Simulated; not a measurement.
# HfMo: which structure is lowest, part 4 of 4

Aim: relax 2 candidate structures of HfMo by the same steps and rank them by energy.

DFT PBE, scalar-relativistic, plane waves, PAW.

### 8 Relaxing cell and atoms (candidate B)


The input, input.yaml:

```yaml
crystal:
  lattice:
    - [5.9000778792, 0.0, 0.0]
    - [-2.9500389396, 5.1096173277, 0.0]
    - [0.0, 0.0, 4.3459339234]
  atoms:
    - { symbol: Hf, position: [0.5, 0.0, 0.0] }
    - { symbol: Hf, position: [0.5, 0.5, 0.0] }
    - { symbol: Hf, position: [0.0, 0.5, 0.0] }
    - { symbol: Mo, position: [0.0, 0.0, 0.0] }
    - { symbol: Mo, position: [0.3333333333, 0.6666666667, 0.5] }
    - { symbol: Mo, position: [0.6666666667, 0.3333333333, 0.5] }
basis:
  ecutwfc: 420
kpoints:
  mp_grid: { grid: [6, 6, 10] }
hamiltonian:
  xc: pbe
scf:
  occupations: { method: gaussian, width: 0.1 }
output:
  forces: true
  stress: true
  eigenvalues: true
relax:
  adjacent_minimum: "off"
  f_tol: 0.01
  max_steps: 80
  cell: { stress_tol: 0.05 }
```

On the command line:

```console
dft run input.yaml --threads 1 --pin off --max-ram 2560MiB --backend cpu --events-out ev --progress --plain --runs-dir out
```

What it wrote:

```text
Warning: RAYON_NUM_THREADS=1 ignored (pool sized by the plan → 1); use --threads N
Engine: dft, aarch64-unknown-linux-gnu
Pseudopotentials: kind: paw
Pseudopotential: Hf, paw, valence charge 26, recommended cutoff 420 eV (normal), Hf.paw
Pseudopotential: Mo, paw, valence charge 14, recommended cutoff 420 eV (normal), Mo.paw
Functional definition: PBE
  parameter kappa = 0.804
  parameter beta = 0.06672455060314922
  exchange = pbe_x(kappa = kappa, mu = beta*pi^2/3)
  correlation = pbe_c(beta = beta)
Crystal: 6 atoms, lattice volume = 131.017 Å³
Basis set: ecut = 420 eV, 2547 PW (Γ), exchange–correlation on 80×80×60 points (8 copies of the dense FFT grid, shifted against one another)
Bands: 72, of which v1, the nominal top of the filled ones, is band 60 counted from 1 (59 counted from 0)
Symmetry: 24 space group operations
Space group: P6/mmm (ITA 191), of the structure as read, at distance tolerance 5.1e-5 Å
k-points: 42 of 360
Non-local potential: Hf, projectors of the file, l = 0: 3, l = 1: 2, l = 2: 2, l = 3: 3
Non-local potential: Mo, projectors of the file, l = 0: 3, l = 1: 2, l = 2: 2, l = 3: 1
PAW form: soft (Blöchl's): semilocal exchange-correlation on the pseudo side does not see the compensation charge
PAW one-centre angular grid: Hf, 590 points (default); XC on 64 Gauss nodes
PAW one-centre angular grid: Mo, 590 points (default); XC on 64 Gauss nodes
Initial density: superposition of atomic densities (neutral atoms: chi_scale 0, normalization atom), corrected by the library's trained network
Initial wavefunctions: pseudopotential atomic-orbital guess
Functional: x = pbe(κ = 0.804, μ = 0.2195149727645171), c = pbe(β = 0.06672455060314922)
SCF iter   1: F=—  HF=-62025.940453 eV  |F-HF|=—  |Δ(HF+E_count)|=         —  Δρ=6.20e-3  dr2=8.68e-2  ethr=1.77e-3  ⟨swp⟩=4.2  Hψ=9352  notcnv=0  defer=1
preconditioner: auto → LDOS  [metal: Δε(μ)=0.051 eV  Ē_g=13.622 eV  σ=0.100 eV  W_gap=0.28  n_scr=44 (ndim 8)  ℏωp=30.8 eV  f_vac=0.029  D(μ)=5.23/eV (n_scr^D=44)  β→1.0]
SCF iter   2: F=—  HF=-62025.930081 eV  |F-HF|=—  |Δ(HF+E_count)|=   1.04e-2  Δρ=3.50e-3  dr2=3.18e-2  ethr=7.23e-5  ⟨swp⟩=2.0  Hψ=5696  notcnv=0  defer=9
SCF iter   3: F=—  HF=-62025.926787 eV  |F-HF|=—  |Δ(HF+E_count)|=   3.29e-3  Δρ=9.27e-4  dr2=2.38e-3  ethr=2.65e-5  ⟨swp⟩=2.0  Hψ=3408  notcnv=0  defer=9
SCF iter   4: F=—  HF=-62025.926765 eV  |F-HF|=—  |Δ(HF+E_count)|=   2.22e-5  Δρ=3.66e-4  dr2=2.36e-4  ethr=1.98e-6  ⟨swp⟩=2.1  Hψ=3737  notcnv=0  defer=9
SCF iter   5: F=—  HF=-62025.926715 eV  |F-HF|=—  |Δ(HF+E_count)|=   5.05e-5  Δρ=7.98e-5  dr2=8.13e-6  ethr=1.97e-7  ⟨swp⟩=2.0  Hψ=4482  notcnv=0  defer=9
SCF iter   6: F=—  HF=-62025.926757 eV  |F-HF|=—  |Δ(HF+E_count)|=   4.25e-5  Δρ=3.64e-5  dr2=2.06e-6  ethr=6.78e-9  ⟨swp⟩=2.1  Hψ=5486  notcnv=0  defer=8
SCF iter   7: F=—  HF=-62025.926757 eV  |F-HF|=—  |Δ(HF+E_count)|=   4.29e-7  Δρ=8.47e-6  dr2=1.18e-7  ethr=1.72e-9  ⟨swp⟩=2.0  Hψ=5359  notcnv=0  defer=8
SCF iter   8: F=-62025.926757 eV  HF=-62025.926757 eV  |F-HF|=1.05e-9  |Δ(HF+E_count)|=   5.87e-8  Δρ=2.42e-6  dr2=4.67e-9  ethr=8.33e-11  ⟨swp⟩=8.8  Hψ=12246  notcnv=0
SCF 1 converged in 8 iterations: F = -62025.926757 eV  dr2 = 4.67e-9
relax step   1: F+E_penalty+E_count = -62025.92675664 eV  Δ(F+E_penalty+E_count) = +0.000e0 eV  max|allowed force component| = 1.295e-16 eV/Å  Δτ_max = 0.0000 Å  P = +0.283 GPa  Ω = 131.017 Å³  (8 SCF iters, dr2 threshold 1.00e-7 eV, accepted)
Crystal: 6 atoms, lattice volume = 131.954 Å³
Basis set: ecut = 420 eV, 2559 PW (Γ), exchange–correlation on 80×80×60 points (8 copies of the dense FFT grid, shifted against one another)
Initial density: handed on by an earlier stage of this run
Initial wavefunctions: those handed on with the density
iter 1 solved again at ethr=1.94e-5 eV; its pass at ethr=3.10e-3 eV (dr2=2.33e-2 eV) is discarded
SCF iter   1: F=—  HF=-62025.928509 eV  |F-HF|=—  |Δ(HF+E_count)|=         —  Δρ=2.44e-3  dr2=2.30e-2  ethr=1.94e-5  ⟨swp⟩=2.6  Hψ=12689  notcnv=0
preconditioner: auto → LDOS  [metal: Δε(μ)=0.034 eV  Ē_g=13.634 eV  σ=0.100 eV  W_gap=0.19  n_scr=44 (ndim 8)  ℏωp=30.7 eV  f_vac=0.022  D(μ)=5.34/eV (n_scr^D=44)  β→1.0]
SCF iter   2: F=—  HF=-62025.927243 eV  |F-HF|=—  |Δ(HF+E_count)|=   1.27e-3  Δρ=1.91e-3  dr2=1.06e-2  ethr=1.92e-5  ⟨swp⟩=2.0  Hψ=3663  notcnv=0
SCF iter   3: F=—  HF=-62025.926021 eV  |F-HF|=—  |Δ(HF+E_count)|=   1.22e-3  Δρ=2.51e-4  dr2=1.72e-4  ethr=8.86e-6  ⟨swp⟩=2.0  Hψ=3611  notcnv=0
SCF iter   4: F=—  HF=-62025.926030 eV  |F-HF|=—  |Δ(HF+E_count)|=   9.23e-6  Δρ=4.66e-5  dr2=2.80e-6  ethr=1.44e-7  ⟨swp⟩=2.0  Hψ=4588  notcnv=0
SCF iter   5: F=-62025.926030 eV  HF=-62025.926031 eV  |F-HF|=8.83e-8  |Δ(HF+E_count)|=   3.02e-7  Δρ=7.96e-6  dr2=7.96e-8  ethr=3.18e-10  ⟨swp⟩=6.3  Hψ=13044  notcnv=0
SCF 2 converged in 5 iterations: F = -62025.926030 eV  dr2 = 7.96e-8
relax step   2: F+E_penalty+E_count = -62025.92603050 eV  Δ(F+E_penalty+E_count) = +7.261e-4 eV  max|allowed force component| = 9.252e-17 eV/Å  Δτ_max = 0.0000 Å  P = -0.492 GPa  Ω = 131.954 Å³  energy of the carried Pulay correction = -2.371e-4 eV  (5 SCF iters, dr2 threshold 3.81e-7 eV, rejected (line search))
Crystal: 6 atoms, lattice volume = 131.379 Å³
iter 1 solved again at ethr=7.10e-6 eV; its pass at ethr=3.10e-3 eV (dr2=8.52e-3 eV) is discarded
SCF iter   1: F=—  HF=-62025.928028 eV  |F-HF|=—  |Δ(HF+E_count)|=         —  Δρ=1.45e-3  dr2=8.26e-3  ethr=7.10e-6  ⟨swp⟩=2.4  Hψ=12049  notcnv=0
preconditioner: auto → LDOS  [metal: Δε(μ)=0.024 eV  Ē_g=13.665 eV  σ=0.100 eV  W_gap=0.14  n_scr=44 (ndim 8)  ℏωp=30.7 eV  f_vac=0.021  D(μ)=5.37/eV (n_scr^D=44)  β→1.0]
SCF iter   2: F=—  HF=-62025.927553 eV  |F-HF|=—  |Δ(HF+E_count)|=   4.76e-4  Δρ=1.08e-3  dr2=3.33e-3  ethr=6.89e-6  ⟨swp⟩=2.0  Hψ=3663  notcnv=0
SCF iter   3: F=—  HF=-62025.927174 eV  |F-HF|=—  |Δ(HF+E_count)|=   3.79e-4  Δρ=1.52e-4  dr2=6.09e-5  ethr=2.78e-6  ⟨swp⟩=2.0  Hψ=3613  notcnv=0
SCF iter   4: F=—  HF=-62025.927206 eV  |F-HF|=—  |Δ(HF+E_count)|=   3.27e-5  Δρ=2.81e-5  dr2=9.75e-7  ethr=5.07e-8  ⟨swp⟩=2.0  Hψ=4832  notcnv=0
SCF iter   5: F=—  HF=-62025.927203 eV  |F-HF|=—  |Δ(HF+E_count)|=   2.93e-6  Δρ=6.46e-6  dr2=4.28e-8  ethr=8.12e-10  ⟨swp⟩=2.0  Hψ=4976  notcnv=0
SCF iter   6: F=—  HF=-62025.927203 eV  |F-HF|=—  |Δ(HF+E_count)|=   5.32e-8  Δρ=2.61e-6  dr2=9.58e-9  ethr=3.56e-11  ⟨swp⟩=2.1  Hψ=5557  notcnv=0
SCF iter   7: F=—  HF=-62025.927203 eV  |F-HF|=—  |Δ(HF+E_count)|=  1.31e-10  Δρ=6.91e-7  dr2=5.86e-10  ethr=7.99e-12  ⟨swp⟩=2.0  Hψ=4733  notcnv=0
SCF iter   8: F=—  HF=-62025.927203 eV  |F-HF|=—  |Δ(HF+E_count)|=  3.57e-10  Δρ=1.87e-7  dr2=6.14e-11  ethr=1.00e-12  ⟨swp⟩=5.1  Hψ=11833  notcnv=0
SCF iter   9: F=-62025.927203 eV  HF=-62025.927203 eV  |F-HF|=1.46e-11  |Δ(HF+E_count)|=  2.18e-11  Δρ=4.11e-8  dr2=1.42e-12  ethr=1.00e-12  ⟨swp⟩=4.0  Hψ=9600  notcnv=0
SCF 3 converged in 9 iterations: F = -62025.927203 eV  dr2 = 1.42e-12
relax step   3: F+E_penalty+E_count = -62025.92720322 eV  Δ(F+E_penalty+E_count) = -4.466e-4 eV  max|allowed force component| = 1.465e-16 eV/Å  Δτ_max = 0.0000 Å  P = -0.016 GPa  Ω = 131.379 Å³  energy of the carried Pulay correction = -9.089e-5 eV  (9 SCF iters, accepted)
Initial wavefunctions: pseudopotential atomic-orbital guess (no wavefunctions were taken with the density)
iter 1 solved again at ethr=1.56e-7 eV; its pass at ethr=3.10e-3 eV (dr2=1.88e-4 eV) is discarded
SCF iter   1: F=—  HF=-62025.927272 eV  |F-HF|=—  |Δ(HF+E_count)|=         —  Δρ=7.37e-6  dr2=6.73e-9  ethr=1.56e-7  ⟨swp⟩=3.8  Hψ=18006  notcnv=0
eigensolver tolerance schedule: the retry pair's looser diagonalisation over-reported the residual by 27886.74 of it (diagonalisation noise at an unbounded share of the residual, at the tolerance the schedule requests for it); recorded, not acted on — ethr = c·dr2/N_el stays at c = 1.0e-1
preconditioner: auto → LDOS  [metal: Δε(μ)=0.011 eV  Ē_g=13.657 eV  σ=0.100 eV  W_gap=0.06  n_scr=44 (ndim 8)  ℏωp=30.7 eV  f_vac=0.022  D(μ)=5.34/eV (n_scr^D=44)  β→1.0]
SCF iter   2: F=—  HF=-62025.927308 eV  |F-HF|=—  |Δ(HF+E_count)|=   3.66e-5  Δρ=3.73e-6  dr2=1.94e-8  ethr=5.61e-12  ⟨swp⟩=4.3  Hψ=10000  notcnv=0
SCF iter   3: F=—  HF=-62025.927308 eV  |F-HF|=—  |Δ(HF+E_count)|=   2.38e-8  Δρ=1.19e-6  dr2=2.73e-9  ethr=5.61e-12  ⟨swp⟩=3.0  Hψ=6299  notcnv=0
SCF iter   4: F=—  HF=-62025.927308 eV  |F-HF|=—  |Δ(HF+E_count)|=  9.09e-10  Δρ=2.48e-7  dr2=9.20e-11  ethr=2.28e-12  ⟨swp⟩=2.0  Hψ=4892  notcnv=0
SCF iter   5: F=-62025.927308 eV  HF=-62025.927308 eV  |F-HF|=7.28e-12  |Δ(HF+E_count)|=  7.28e-12  Δρ=8.64e-8  dr2=1.34e-11  ethr=1.00e-12  ⟨swp⟩=5.3  Hψ=12092  notcnv=0
SCF 4 converged in 5 iterations: F = -62025.927308 eV  dr2 = 1.34e-11
relax step   4: F+E_penalty+E_count = -62025.92730847 eV  Δ(F+E_penalty+E_count) = -1.053e-4 eV  max|allowed force component| = 1.110e-16 eV/Å  Δτ_max = 0.0000 Å  P = -0.016 GPa  Ω = 131.379 Å³  stress off target by 3.37e-2 GPa  SCF on the basis re-selected at this cell (its energy is not comparable with the rows above)  (5 SCF iters)
basis re-selected at this cell: Δ(F+E_penalty+E_count) = -1.053e-4 eV, ΔP = -0.000 GPa vs the last step (what re-selecting the basis moved, of the pressure what is left beyond the Pulay correction that the steps carried, after the strain that the cell walked since its last selection, with what the two solves' SCF thresholds leave and, on support functions, any second-order correction that the steps lacked; it is no measure of the basis error at this ecutwfc). This SCF's stress stands 3.37e-2 GPa from its target on what of the cell is left free (relax.cell.stress_tol is 5.00e-2 GPa) and its largest allowed force component is 1.11e-16 eV/Å (relax.f_tol is 1.00e-2 eV/Å): within both
SCF converged after 5 iterations
Free energy (F): -62025.927308 eV
Harris-Foulkes:  -62025.927308 eV  (|F-HF|=7.28e-12)
Internal energy: -62025.900596 eV  (E = F + TS)
E sigma→0 (E₀):  -62025.913952 eV
Entropy (-TS):   -0.026713 eV (-4.452 meV/atom)
Fermi energy:    16.609607 eV
--- Per-component energies (eV) ---
  E_band       = -417.760691
  E_kinetic    = 2604.755544
  E_local      = -22138.851964  (includes V_loc(G=0)·N_el)
  E_nonlocal   = -3293.852034
  E_hartree    = 10037.333757
  E_xc         = -1449.304891
  E_vxc        = -1483.292834  (∫ρ·V_xc dr)
  E_paw        = -30394.581069  (= ΣΔE_a)
  E_vpaw       = 3818.813136  (= ΣTr[D̂ρ^β])
  E_aug_tail   = 0.000125  (compensation charges beyond the density's cutoff)
  E_ewald      = -17391.400064
  E_smearing   = -0.026713  (= −TS)
  E_closure    = -0.000000  (closes the sum)
  Σ components = -62025.927308   (vs F -62025.927308, Δ=0.00e0)
--- Forces (eV/Å), atoms counted from 1 ---
  atom   1  Hf     0.00000000     0.00000000     0.00000000
  atom   2  Hf     0.00000000    -0.00000000     0.00000000
  atom   3  Hf     0.00000000     0.00000000     0.00000000
  atom   4  Mo     0.00000000    -0.00000000     0.00000000
  atom   5  Mo     0.00000000    -0.00000000     0.00000000
  atom   6  Mo     0.00000000     0.00000000    -0.00000000
  max |Σ_I F_I| component: 1.05e-28 eV/Å
--- Stress (GPa, compression-positive) ---
       -0.006732       0.000000      -0.000000
       -0.000000      -0.006732      -0.000000
       -0.000000      -0.000000      -0.033675
  P = ⅓ Tr σ = -0.0157 GPa (-0.157 kbar)
--- Band table (eV; the first three rows and the last of 42) ---
  k-point 0: bands = ["-44.6253", "-44.5297", "-44.5297", "-44.1338", "-43.5663", "-43.5596", "-18.3901", "-18.1402", "-18.1402", "-17.8251", "-17.7442", "-17.7442", "-17.7135", "-17.6852", "-17.6852", "-14.0565", "-13.5396", "-13.5396", "-13.2338", "-13.2338", "-13.2032", "-13.0268", "-12.9140", "-12.9140", "5.4029", "5.4230", "5.4230", "5.4460", "5.4508", "5.4508", "5.4525", "5.4762", "5.4762", "5.4810", "5.4870", "5.4870", "5.4949", "5.4949", "5.4969", "5.5089", "5.5089", "5.5101", "5.5131", "5.5131", "5.5197", "10.2129", "12.5862", "13.6823", "13.6823", "14.2574", "14.2574", "14.3736", "14.9182", "14.9182", "15.6927", "15.9899", "15.9899", "16.1721", "16.3855", "16.3855", "16.7522", "16.7522", "16.7636", "17.6730", "17.6730", "19.8406", "20.2377", "20.2377", "20.2817", "20.2851", "20.2851", "20.4902"]
  k-point 1: bands = ["-44.6239", "-44.5297", "-44.5297", "-44.1337", "-43.5662", "-43.5612", "-18.3905", "-18.1401", "-18.1401", "-17.8157", "-17.7485", "-17.7485", "-17.7247", "-17.6837", "-17.6837", "-14.0394", "-13.5414", "-13.5414", "-13.2273", "-13.2273", "-13.2199", "-13.0267", "-12.9153", "-12.9153", "5.4031", "5.4230", "5.4230", "5.4440", "5.4508", "5.4508", "5.4533", "5.4762", "5.4762", "5.4807", "5.4871", "5.4871", "5.4949", "5.4949", "5.4970", "5.5084", "5.5084", "5.5101", "5.5128", "5.5128", "5.5198", "10.3240", "12.6740", "13.6280", "13.6280", "14.2885", "14.2885", "14.3733", "14.9516", "14.9516", "15.0629", "15.8449", "15.8449", "16.3381", "16.3381", "16.8462", "16.8559", "16.9674", "16.9674", "17.8614", "17.8614", "19.5508", "19.9877", "20.1487", "20.1487", "20.1792", "20.1792", "20.4891"]
  k-point 2: bands = ["-44.6203", "-44.5296", "-44.5296", "-44.1337", "-43.5661", "-43.5655", "-18.3915", "-18.1398", "-18.1398", "-17.7907", "-17.7597", "-17.7597", "-17.7534", "-17.6799", "-17.6799", "-13.9949", "-13.5460", "-13.5460", "-13.2637", "-13.2103", "-13.2103", "-13.0265", "-12.9185", "-12.9185", "5.4035", "5.4231", "5.4231", "5.4391", "5.4510", "5.4510", "5.4557", "5.4760", "5.4760", "5.4798", "5.4876", "5.4876", "5.4946", "5.4946", "5.4973", "5.5070", "5.5070", "5.5101", "5.5120", "5.5120", "5.5198", "10.6371", "12.9290", "13.4813", "13.4813", "14.3258", "14.3258", "14.3506", "14.3646", "15.0636", "15.0636", "15.7345", "15.7345", "16.2889", "16.2889", "17.1112", "17.3102", "17.3102", "17.6906", "18.2305", "18.2305", "18.7955", "19.3362", "19.9476", "19.9476", "20.0810", "20.0810", "20.4642"]
  k-point 41: bands = ["-44.5686", "-44.5686", "-44.5304", "-44.1360", "-43.5713", "-43.5713", "-18.3942", "-18.1231", "-18.1231", "-17.7959", "-17.7702", "-17.7702", "-17.7302", "-17.7302", "-17.6624", "-13.5595", "-13.5595", "-13.4466", "-13.2734", "-13.2734", "-13.1734", "-13.1734", "-13.1661", "-13.0898", "5.4243", "5.4432", "5.4432", "5.4572", "5.4572", "5.4608", "5.4619", "5.4619", "5.4780", "5.4780", "5.4780", "5.4780", "5.4812", "5.4887", "5.4894", "5.4907", "5.4931", "5.4931", "5.4940", "5.4940", "5.4994", "13.7415", "13.7415", "13.7979", "14.3671", "14.3765", "14.3765", "15.2166", "15.2166", "15.3873", "15.3873", "15.3928", "15.7127", "15.7127", "15.7279", "16.4817", "16.4817", "16.8382", "17.3849", "17.3849", "17.8249", "17.9937", "18.1902", "18.1902", "19.0206", "19.7067", "19.7067", "19.8695"]
--- Relaxed structure (3 steps of the walk, 2 accepted, 1 SCFs on fresh bases) ---
  F+E_penalty+E_count = -62025.92730847 eV   max|allowed force component| = 1.110e-16 eV/Å   (the final SCF, on the basis selected at the relaxed cell)
  cell:  # Å, volume = 131.3789 Å³
    - [5.910409575220994, 0.0, 9.322031693363318e-35]
    - [-2.955204787610497, 5.118564838912174, -7.890262351216181e-35]
    - [6.866508307288018e-35, -2.7466033229152074e-35, 4.342699510925283]
  atoms:
    - { symbol: Hf, position: [0.5, -1.3087588213497073e-36, -4.972049450967531e-36] }
    - { symbol: Hf, position: [0.5, 0.5, 2.2984909454182587e-36] }
    - { symbol: Hf, position: [1.0342190691781041e-70, 0.5, -2.490833283946982e-36] }
    - { symbol: Mo, position: [4.7847789962870696e-35, 2.6175176426992363e-37, -7.972589932015635e-36] }
    - { symbol: Mo, position: [0.33333333333333337, 0.6666666666666669, 0.49999999999999994] }
    - { symbol: Mo, position: [0.6666666666666667, 0.33333333333333337, 0.49999999999999994] }
```

Run time: 1.8 min. Hardware: 1 thread of Arm Neoverse V2, shared host; peak memory 0.59 GiB.

Step by step:

| step | energy from step 1 (eV/cell) | largest force component (eV/Å) | pressure (GPa) | volume (Å³) |
| --- | --- | --- | --- | --- |
| 1 | 0.0000 | 0.0000 | 0.28 | 131.02 |
| 2 | 0.0007 | 0.0000 | -0.49 | 131.95 |
| 3 | -0.0004 | 0.0000 | -0.02 | 131.38 |
| 4 | -0.0006 | 0.0000 | -0.02 | 131.38 |

Step 1 is the start. Step 4 repeats the geometry before it on a plane-wave basis chosen anew for that cell, so its energy need not be comparable with the rows above. Step 2 was tried and not accepted.

|  | before | after | change |
| --- | --- | --- | --- |
| a (Å) | 5.900 | 5.910 | +0.2 % |
| b (Å) | 5.900 | 5.910 | +0.2 % |
| c (Å) | 4.346 | 4.343 | -0.1 % |
| volume (Å³/atom) | 21.84 | 21.90 | +0.3 % |
| shortest distance (Å) | 2.761 | 2.761 | 0.0 % |
| space group (0.01 Å) | P6/mmm | P6/mmm | same |

The run keeps the 24 symmetry operations of the start, so it could not have lowered the symmetry.

### 9 Ranking

What follows sums up all 4 parts.

Formation energies count from the elements, computed with the same settings in runs not shown here.

| candidate | start | space group at the end | atoms | volume (Å³/atom) | energy above the lowest (meV/atom) | gap on the mesh (eV) | formation energy (eV/atom) |
| --- | --- | --- | --- | --- | --- | --- | --- |
| A | rock salt type (Fm-3m, No. 225) | Fm-3m | 2 | 20.55 | 0.0 | 0.00 | +0.981 |
| B | CoSn type (P6/mmm, No. 191) | P6/mmm | 6 | 21.90 | 58.8 | 0.00 | +1.040 |

In words: A (Fm-3m) is lowest, 59 meV/atom under B. The ranking holds among these candidates alone. The lowest formation energy here, +0.98 eV/atom, is positive, so the elements lie lower than the structures tried; another structure of the compound can lie lower. Spin-orbit coupling is left out for Hf.
